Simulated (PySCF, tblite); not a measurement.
**C7H11FGe: geometry, infrared bands and NMR shifts**

What infrared bands and NMR shifts should C7H11FGe (`C=CC(=C)[C](=C)[GeH2][CH2]F`) show?

The runs use tblite 0.8.0 and PySCF 2.14.0, with density-fitted response routines of our own; the level of theory stands in each step. All values are computed, except where a source is named. Atoms count from 0, in the outputs and in this text.

## 1. The starting structure

20 atoms, charge 0, multiplicity 1; geometry from: force field or distance geometry start.

Bonds of the start (Å): C0–C1 1.33, C1–C2 1.49, C2–C3 1.33, C2–C4 1.47, C4–C5 1.34, C4–Ge6 1.93, Ge6–C7 1.95, C7–F8 1.37, C0–H9 1.07, C0–H10 1.09, C1–H11 1.09, C3–H12 1.10, C3–H13 1.09, C5–H14 1.09, C5–H15 1.07, Ge6–H16 1.55, Ge6–H17 1.56, C7–H18 1.10, C7–H19 1.11.

## 2. Geometry optimisation with GFN2-xTB

The job: settings as JSON, then the geometry in Å.

```
{"job": {"kind": "relax", "xc": "GFN2-xTB", "basis": "xTB"}, "charge": 0, "multiplicity": 1}
C     -0.921200     2.312300     1.010900
C     -1.565400     1.145600     1.017200
C     -1.083900    -0.043500     0.262500
C     -1.526700    -1.244800     0.609500
C     -0.182200     0.093500    -0.896000
C     -0.453100     0.954800    -1.889100
Ge     1.369500    -1.040600    -1.058400
C      2.205600    -1.232200     0.697100
F      2.548500     0.006500     1.179800
H     -0.034100     2.470600     0.436200
H     -1.308900     3.134100     1.606900
H     -2.430500     1.036000     1.672400
H     -2.199100    -1.379600     1.471100
H     -1.223400    -2.139500     0.069600
H     -1.332400     1.592800    -1.851800
H      0.205100     1.037400    -2.731400
H      2.389400    -0.406900    -2.032200
H      0.937800    -2.441700    -1.581500
H      3.109500    -1.860500     0.607700
H      1.490300    -1.719300     1.396300
```

Started as:

```console
OMP_NUM_THREADS=1 python probes_run.py task.json out
```

This one command runs all jobs of the session in turn.

What it wrote:

```text
step      E/eV     max force
  0    -738.45963    1.247
  1    -738.53007    0.871
  2    -738.56520    0.378
  3    -738.58454    0.351
  4    -738.59827    0.397
  5    -738.60834    0.261
  6    -738.61510    0.297
  7    -738.62030    0.225
  8    -738.62447    0.193
  9    -738.62691    0.119
 10    -738.62836    0.121
 11    -738.62943    0.081
 12    -738.63068    0.091
 13    -738.63204    0.076
 14    -738.63304    0.066
 15    -738.63372    0.054
 16    -738.63421    0.049
 17    -738.63462    0.043
 18    -738.63497    0.040
 19    -738.63530    0.045
 20    -738.63569    0.060
 21    -738.63613    0.062
 22    -738.63653    0.049
 23    -738.63681    0.044
 24    -738.63700    0.038
 25    -738.63719    0.035
 26    -738.63739    0.030
 27    -738.63755    0.028
 28    -738.63769    0.025
 29    -738.63784    0.027
 30    -738.63803    0.041
 31    -738.63821    0.040
 32    -738.63836    0.032
 33    -738.63848    0.030
 34    -738.63862    0.029
 35    -738.63879    0.046
 36    -738.63895    0.044
 37    -738.63907    0.024
 38    -738.63916    0.027
 39    -738.63927    0.028
 40    -738.63939    0.041
 41    -738.63951    0.041
 42    -738.63962    0.028
 43    -738.63970    0.021
 44    -738.63978    0.026
 45    -738.63986    0.031
 46    -738.63994    0.027
 47    -738.64003    0.023
 48    -738.64013    0.024
 49    -738.64024    0.031
 50    -738.64036    0.032
 51    -738.64048    0.026
 52    -738.64059    0.027
 53    -738.64067    0.025
 54    -738.64076    0.027
 55    -738.64085    0.024
 56    -738.64094    0.021
 57    -738.64102    0.022
 58    -738.64108    0.018
 59    -738.64114    0.015
 60    -738.64118    0.012
 61    -738.64121    0.014
 62    -738.64124    0.013
 63    -738.64127    0.011
 64    -738.64129    0.013
 65    -738.64132    0.014
 66    -738.64134    0.011
 67    -738.64135    0.011
 68    -738.64138    0.014
 69    -738.64140    0.014
 70    -738.64144    0.017
 71    -738.64150    0.020
 72    -738.64156    0.019
 73    -738.64162    0.020
 74    -738.64170    0.022
 75    -738.64180    0.022
 76    -738.64190    0.025
 77    -738.64199    0.019
 78    -738.64206    0.020
 79    -738.64211    0.019
 80    -738.64217    0.020
 81    -738.64225    0.024
 82    -738.64233    0.021
 83    -738.64240    0.017
 84    -738.64246    0.017
 85    -738.64254    0.024
 86    -738.64267    0.030
 87    -738.64280    0.026
 88    -738.64291    0.022
 89    -738.64299    0.019
 90    -738.64306    0.019
 91    -738.64316    0.023
 92    -738.64328    0.023
 93    -738.64339    0.023
 94    -738.64348    0.025
 95    -738.64359    0.024
 96    -738.64374    0.032
 97    -738.64391    0.029
 98    -738.64403    0.016
 99    -738.64413    0.023
100    -738.64420    0.020
101    -738.64428    0.020
102    -738.64433    0.012
103    -738.64437    0.012
104    -738.64439    0.014
105    -738.64442    0.019
106    -738.64446    0.027
107    -738.64450    0.021
108    -738.64457    0.013
109    -738.64461    0.015
110    -738.64465    0.020
111    -738.64470    0.018
112    -738.64474    0.011
113    -738.64477    0.011
114    -738.64478    0.012
115    -738.64480    0.011
116    -738.64482    0.012
117    -738.64484    0.012
118    -738.64486    0.010
```

Along the way: (not every step is listed)

| step | energy from step 0 (eV) | largest force (eV/Å) |
| --- | --- | --- |
| 0 | 0.0000 | 1.2472 |
| 1 | -0.0704 | 0.8711 |
| 2 | -0.1056 | 0.3783 |
| 3 | -0.1249 | 0.3512 |
| 4 | -0.1386 | 0.3968 |
| 5 | -0.1487 | 0.2611 |
| 6 | -0.1555 | 0.2972 |
| 7 | -0.1607 | 0.2251 |
| 8 | -0.1648 | 0.1934 |
| 18 | -0.1753 | 0.0404 |
| 28 | -0.1781 | 0.0249 |
| 38 | -0.1795 | 0.0269 |
| 48 | -0.1805 | 0.0240 |
| 58 | -0.1815 | 0.0181 |
| 68 | -0.1818 | 0.0142 |
| 78 | -0.1824 | 0.0196 |
| 88 | -0.1833 | 0.0218 |
| 98 | -0.1844 | 0.0161 |
| 108 | -0.1849 | 0.0135 |
| 113 | -0.1851 | 0.0108 |
| 114 | -0.1852 | 0.0118 |
| 115 | -0.1852 | 0.0110 |
| 116 | -0.1852 | 0.0120 |
| 117 | -0.1852 | 0.0116 |
| 118 | -0.1852 | 0.0099 |

Distances of close pairs at the start and the end, largest changes first:

```csv
bond,before (Å),after (Å),change (Å)
Ge6–H17,1.557,1.508,-0.048
Ge6–H16,1.546,1.505,-0.041
Ge6–C7,1.954,1.992,+0.038
C4–Ge6,1.929,1.966,+0.037
C1–C2,1.488,1.460,-0.028
C3–H12,1.101,1.077,-0.024
C7–H19,1.113,1.093,-0.020
C4–C5,1.342,1.329,-0.014
```

The next job starts from the end point, and lists it.

## 3. Infrared spectrum with GFN2-xTB

The job: settings as JSON, then the geometry in Å.

```
{"job": {"kind": "ir", "xc": "GFN2-xTB", "basis": "xTB"}, "charge": 0, "multiplicity": 1}
C     -0.880430     2.214095     1.060535
C     -1.533769     1.059764     1.025682
C     -1.177663    -0.090695     0.200154
C     -1.677877    -1.300052     0.469622
C     -0.245873     0.087671    -0.926003
C     -0.400735     1.051755    -1.826906
Ge     1.288602    -1.136819    -1.023652
C      2.281952    -1.078241     0.702296
F      2.758188     0.203435     0.885514
H     -0.010464     2.398352     0.452745
H     -1.187606     3.013542     1.713387
H     -2.382966     0.901645     1.679417
H     -2.375271    -1.459109     1.274969
H     -1.423939    -2.161355    -0.128181
H     -1.226111     1.746756    -1.789812
H      0.286833     1.162225    -2.651407
H      2.203033    -0.713130    -2.141605
H      0.908954    -2.577150    -1.260234
H      3.147804    -1.743760     0.721271
H      1.642191    -1.304001     1.559172
```

What it wrote:

```text
mode    cm-1     km/mol
  1      10.6      0.40
  2      32.7      1.80
  3      53.2      1.86
  4      95.1      2.66
  5     112.4      0.04
  6     169.8      1.18
  7     187.0      0.71
  8     220.4      9.00
  9     262.1      0.13
 10     321.9      5.52
 11     384.3     19.95
 12     407.6     12.20
 13     467.2     33.64
 14     492.6      3.77
 15     540.3      6.15
 16     585.6     33.56
 17     608.2     45.79
 18     651.8     56.12
 19     684.3     78.82
 20     740.8      0.36
 21     745.2      3.83
 22     753.8    147.54
 23     819.0    192.87
 24     830.2      1.84
 25     866.2     34.01
 26     897.8      8.55
 27     909.0     22.96
 28     933.9      1.83
 29    1011.4     39.34
 30    1014.3     18.43
 31    1017.3     10.56
 32    1102.7      0.35
 33    1185.6     21.84
 34    1241.7      8.29
 35    1286.6      1.48
 36    1289.2      2.08
 37    1392.1      1.95
 38    1406.2      1.36
 39    1411.2      0.13
 40    1423.3      1.13
 41    1634.8      2.33
 42    1656.5      3.93
 43    1672.0      1.15
 44    1922.6    278.54
 45    1995.1    455.51
 46    2940.3     34.42
 47    2947.9     22.79
 48    3044.3     37.72
 49    3064.8     19.43
 50    3081.7     17.68
 51    3089.8     42.06
 52    3104.8     12.17
 53    3117.7     40.00
 54    3130.4     46.54
```

Which atoms move in the most intense modes:

| cm⁻¹ | km/mol | atoms |
| --- | --- | --- |
| 608 | 45.8 | H16 58 %, C7 13 %, H18 13 % |
| 652 | 56.1 | H17 42 %, C4 14 % |
| 684 | 78.8 | H17 30 %, H12 12 % |
| 754 | 147.5 | H18 25 %, H16 24 %, H19 23 %, C7 20 % |
| 819 | 192.9 | H17 47 %, H16 46 % |
| 1923 | 278.5 | H17 66 %, H16 33 % |
| 1995 | 455.5 | H16 66 %, H17 33 % |
| 3130 | 46.5 | H9 46 %, H10 43 % |

## 4. NMR shieldings: PBE0/pcSseg-1

Settings changed since step 3:

```diff
@@ -1,2 +1,2 @@
-{"job": {"kind": "ir", "xc": "GFN2-xTB", "basis": "xTB"}, "charge": 0, "multiplicity": 1}
+{"job": {"kind": "nmr", "xc": "PBE0", "basis": "pcSseg-1"}, "charge": 0, "multiplicity": 1}
 C     -0.880430     2.214095     1.060535
```

With the program's defaults for keys left out, this is: GIAO PBE0/pcSseg-1 NMR shielding, non-relativistic, gas phase.

What it wrote:

```text
coarse grid: 76168 points
cycle   1  E = -2449.0680278254  dE =  3.272e-01  |g| = 9.911e-01  |ddm| = 4.204e+00
cycle   2  E = -2449.0226290098  dE =  4.540e-02  |g| = 1.093e+00  |ddm| = 1.210e+00
cycle   3  E = -2449.1654233528  dE = -1.428e-01  |g| = 1.445e-01  |ddm| = 7.619e-01
cycle   4  E = -2449.1682128480  dE = -2.789e-03  |g| = 6.300e-02  |ddm| = 1.275e-01
cycle   5  E = -2449.1688953491  dE = -6.825e-04  |g| = 1.464e-02  |ddm| = 5.487e-02
cycle   6  E = -2449.1689470520  dE = -5.170e-05  |g| = 5.216e-03  |ddm| = 1.764e-02
cycle   7  E = -2449.1689535677  dE = -6.516e-06  |g| = 1.093e-03  |ddm| = 5.381e-03
final grid: 162192 points
cycle   8  E = -2449.1690372315  dE =  6.747e-08  |g| = 1.547e-03  |ddm| = 5.081e-03
cycle   9  E = -2449.1690361242  dE =  1.107e-06  |g| = 2.587e-03  |ddm| = 3.832e-03
cycle  10  E = -2449.1690377782  dE = -1.654e-06  |g| = 3.065e-04  |ddm| = 2.495e-03
cycle  11  E = -2449.1690377997  dE = -2.148e-08  |g| = 3.810e-05  |ddm| = 2.605e-04
cycle  12  E = -2449.1690378000  dE = -2.865e-10  |g| = 1.171e-05  |ddm| = 5.154e-05
converged SCF energy = -2449.1690378000

GIAO shielding tensors (ppm)
atom      isotropic    diamagn.    paramagn.     s11        s22        s33       span
  0 C       59.095     258.042    -198.947    -51.591     57.944    170.932    222.523
  1 C       41.922     253.541    -211.619    -72.005     52.141    145.629    217.634
  2 C       29.749     258.238    -228.489    -79.881     24.902    144.225    224.106
  3 C       65.785     253.976    -188.191    -29.371     71.314    155.411    184.783
  4 C       34.932     263.557    -228.626    -70.577     26.175    149.197    219.773
  5 C       44.883     252.898    -208.015    -75.388     53.766    156.272    231.661
  6 Ge    1470.189    2755.100   -1284.911   1357.963   1475.616   1576.988    219.025
  7 C      106.654     244.939    -138.285     55.152     83.684    181.127    125.975
  8 F      462.976     475.696     -12.720    403.031    485.730    500.168     97.137
  9 H       25.742      34.422      -8.680     22.707     24.389     30.129      7.422
 10 H       26.033      28.896      -2.863     24.220     25.358     28.521      4.301
 11 H       24.932      31.317      -6.385     23.340     23.603     27.854      4.514
 12 H       26.311      31.511      -5.200     23.375     25.861     29.696      6.322
 13 H       26.406      32.717      -6.311     22.445     25.346     31.426      8.981
 14 H       25.305      31.834      -6.529     21.540     24.599     29.777      8.237
 15 H       25.354      31.432      -6.077     21.377     24.178     30.509      9.132
 16 H       27.363      29.639      -2.276     21.260     22.440     38.389     17.129
 17 H       27.175      29.932      -2.757     20.646     22.484     38.395     17.749
 18 H       26.596      27.612      -1.016     21.725     26.928     31.136      9.411
 19 H       26.369      30.504      -4.136     22.351     26.790     29.966      7.615
```

It took 2.3 min on 1 thread of Intel Xeon at 2.50GHz, shared host; peak memory 1.1 GiB.

Shifts follow as δ = σ(reference) − σ, with reference shieldings (ppm) from runs at the same level and on the same kind of geometry: ¹H TMS 31.72, ¹³C TMS 186.9, ¹⁹F CFCl3 170.9, ⁷³Ge GeMe4 1331. The references are single molecules in the gas phase, so shifts against H2O, NH3, PH3, H3PO4 or CFCl3 are not on the usual liquid scales and can be off by tens of ppm. Atoms listed in one row are averaged.

```csv
atoms,environment,σ (ppm),δ (ppm)
C2,fully substituted alkene carbon,29.7,157.2
C4,fully substituted alkene carbon,34.9,152.0
C1,alkene CH,41.9,145.0
C5,terminal =CH2 carbon,44.9,142.0
C0,terminal =CH2 carbon,59.1,127.8
C3,terminal =CH2 carbon,65.8,121.1
C7,sp3 CH2 bonded to F and Ge,106.7,80.3
H11,hydrogen on an alkene CH,24.93,6.78
H14,hydrogen on a terminal =CH2 carbon,25.31,6.41
H15,hydrogen on a terminal =CH2 carbon,25.35,6.36
H9,hydrogen on a terminal =CH2 carbon,25.74,5.97
H10,hydrogen on a terminal =CH2 carbon,26.03,5.68
H12,hydrogen on a terminal =CH2 carbon,26.31,5.41
H13,hydrogen on a terminal =CH2 carbon,26.41,5.31
"H18, H19",hydrogen on an sp3 CH2 bonded to F and Ge,26.48,5.23
"H16, H17",hydrogen on a germanium bonded to 2 C,27.27,4.45
Ge6,"germanium bonded to 2 C, 2 H",1470,-139
F8,fluorine on an sp3 carbon,463.0,-292.0
```

Charges from the same density, by scheme (e):

| atoms | Mulliken | IAO | Hirshfeld | ESP fit |
| --- | --- | --- | --- | --- |
| C0 | -0.11 | -0.30 | -0.09 | -0.43 |
| C1 | -0.14 | -0.14 | -0.04 | -0.11 |
| C2 | -0.24 | 0.01 | 0.00 | 0.22 |
| C3 | -0.06 | -0.33 | -0.10 | -0.59 |
| C4 | -0.55 | -0.22 | -0.07 | -0.04 |
| C5 | -0.04 | -0.28 | -0.08 | -0.44 |
| Ge6 | 0.51 | 0.62 | 0.33 | 0.32 |
| C7 | -0.08 | -0.20 | -0.06 | -0.02 |
| F8 | -0.34 | -0.32 | -0.13 | -0.23 |

Mayer bond orders: C0–C1 1.93, C1–C2 1.10, C2–C3 1.89, C2–C4 1.01, C4–C5 1.96, C4–Ge6 0.84, Ge6–C7 0.93, C7–F8 0.84.

Orbitals, density, ELF and potential are computed afterwards from the orbital file.

Frontier orbitals at PBE0/pcSseg-1, with the share of their density that lies nearest to each atom:

```
orbital  energy (eV)                                  lies on
   HOMO        -6.66                C3 27 %; C0 17 %; C2 13 %
   LUMO        -1.05  C3 21 %; C0, C2 about 15 % each; C5 9 %
```

ELF in a plane through or near 6 of the atoms.

Values, 10 rows by 14 columns:
```
0.00 0.00 0.00 0.00 0.00 0.00 0.00 0.00 0.00 0.00 0.00 0.00 0.00 0.00
0.00 0.00 0.00 0.00 0.00 0.00 0.00 0.01 0.16 0.02 0.00 0.00 0.00 0.00
0.00 0.00 0.00 0.00 0.00 0.00 0.07 0.38 1.00 0.96 0.00 0.00 0.00 0.00
0.00 0.00 0.00 0.20 0.29 0.01 0.59 0.31 0.64 0.16 0.03 0.01 0.00 0.00
0.00 0.00 0.05 0.81 0.89 0.35 0.05 0.51 0.29 0.37 0.16 0.04 0.00 0.00
0.00 0.00 0.02 0.25 0.35 0.55 0.90 0.38 0.50 0.18 0.32 0.07 0.00 0.00
0.00 0.00 0.22 0.99 0.98 0.43 0.24 0.82 0.63 0.63 0.01 0.00 0.00 0.00
0.00 0.00 0.03 0.97 1.00 0.06 0.73 0.88 0.48 0.80 0.02 0.00 0.00 0.00
0.00 0.00 0.00 0.00 0.01 0.00 0.23 0.37 0.02 0.00 0.00 0.00 0.00 0.00
0.00 0.00 0.00 0.00 0.00 0.00 0.00 0.00 0.00 0.00 0.00 0.00 0.00 0.00
```
The map spans 11.8 Å across and 10.6 Å up, centred on the molecule. Atoms in the plane (x, y in Å): C2 (0.9, 0.6), C3 (0.6, 1.8), C4 (0.0, -0.5), Ge6 (-1.9, -0.3), H12 (1.2, 2.7), H16 (-2.6, -1.6).

log10 of the density (e/Å³) in the same plane.

Values, 10 rows by 14 columns:
```
-4.0 -4.0 -4.0 -4.0 -4.0 -4.0 -4.0 -4.0 -4.0 -4.0 -4.0 -4.0 -4.0 -4.0
-4.0 -4.0 -4.0 -4.0 -4.0 -4.0 -3.3 -2.7 -2.3 -2.8 -3.8 -4.0 -4.0 -4.0
-4.0 -4.0 -4.0 -3.9 -3.5 -2.9 -1.9 -1.1 -0.4 -1.2 -2.8 -3.9 -4.0 -4.0
-4.0 -4.0 -3.1 -2.2 -1.9 -1.9 -0.8  0.2  0.1 -1.1 -1.9 -2.7 -3.8 -4.0
-4.0 -3.6 -2.3 -1.1 -0.4 -0.7 -1.1 -0.1  0.4 -0.6 -1.3 -2.3 -3.5 -4.0
-4.0 -3.5 -2.3 -1.0  0.6  1.0  0.0  0.6 -0.3 -1.0 -1.5 -2.3 -3.6 -4.0
-4.0 -3.5 -2.2 -0.7  0.1 -0.6 -0.6  0.2 -0.1 -0.9 -2.0 -2.9 -4.0 -4.0
-4.0 -4.0 -2.7 -1.6 -1.2 -1.7 -1.0 -0.3 -0.7 -1.3 -2.5 -3.8 -4.0 -4.0
-4.0 -4.0 -3.9 -3.2 -2.9 -2.9 -2.1 -1.8 -2.3 -2.8 -3.7 -4.0 -4.0 -4.0
-4.0 -4.0 -4.0 -4.0 -4.0 -4.0 -4.0 -3.9 -4.0 -4.0 -4.0 -4.0 -4.0 -4.0
```
The map spans 11.8 Å across and 10.6 Å up, centred on the molecule. Atoms in the plane (x, y in Å): C2 (0.9, 0.6), C3 (0.6, 1.8), C4 (0.0, -0.5), Ge6 (-1.9, -0.3), H12 (1.2, 2.7), H16 (-2.6, -1.6).

On the surface of density 0.002 e/bohr³ the electrostatic potential runs from -1.15 V near F8 to 0.88 V near H18.

## 5. What came out

```
                                                              quantity                                                     value
                             strongest single infrared mode (GFN2-xTB)                                     1995 cm⁻¹, 456 km/mol
                                          zero-point energy (GFN2-xTB)                                             92.9 kcal/mol
                                ¹³C shifts against TMS (PBE0/pcSseg-1)        157.2, 152.0, 145.0, 142.0, 127.8, 121.1, 80.3 ppm
¹H shifts against TMS (PBE0/pcSseg-1, means over atoms taken as alike)  6.78, 6.41, 6.36, 5.97, 5.68, 5.41, 5.31, 5.23, 4.45 ppm
                             ⁷³Ge shifts against GeMe4 (PBE0/pcSseg-1)                                                  -139 ppm
                              ¹⁹F shifts against CFCl3 (PBE0/pcSseg-1)                                                -292.0 ppm
                                 surface potential, least and greatest                                        -1.15 V and 0.88 V
```

What this shows: Relaxing lowered the energy by 0.185 eV in 118 steps; the close pair that moved most is Ge6–H17, from 1.557 to 1.508 Å. All 54 modes are real, so the xTB geometry is a minimum. The strongest single mode, at 1995 cm⁻¹, moves mainly H16 and H17. Unscaled tight-binding wavenumbers are off by several per cent, some by more. Its intensities can rank the bands wrongly. The most deshielded hydrogen is H11 (hydrogen on an alkene CH), at 6.78 ppm: attached to an sp2 carbon and in the plane of the double bond. At PBE0/pcSseg-1, counted by nearest atom on the grid, the HOMO lies on C3 27 %; C0 17 %, the LUMO on C3 21 %; C0, C2 about 15 % each. Spin-orbit coupling is left out, which matters for shieldings and couplings at and beside the heavy atoms.
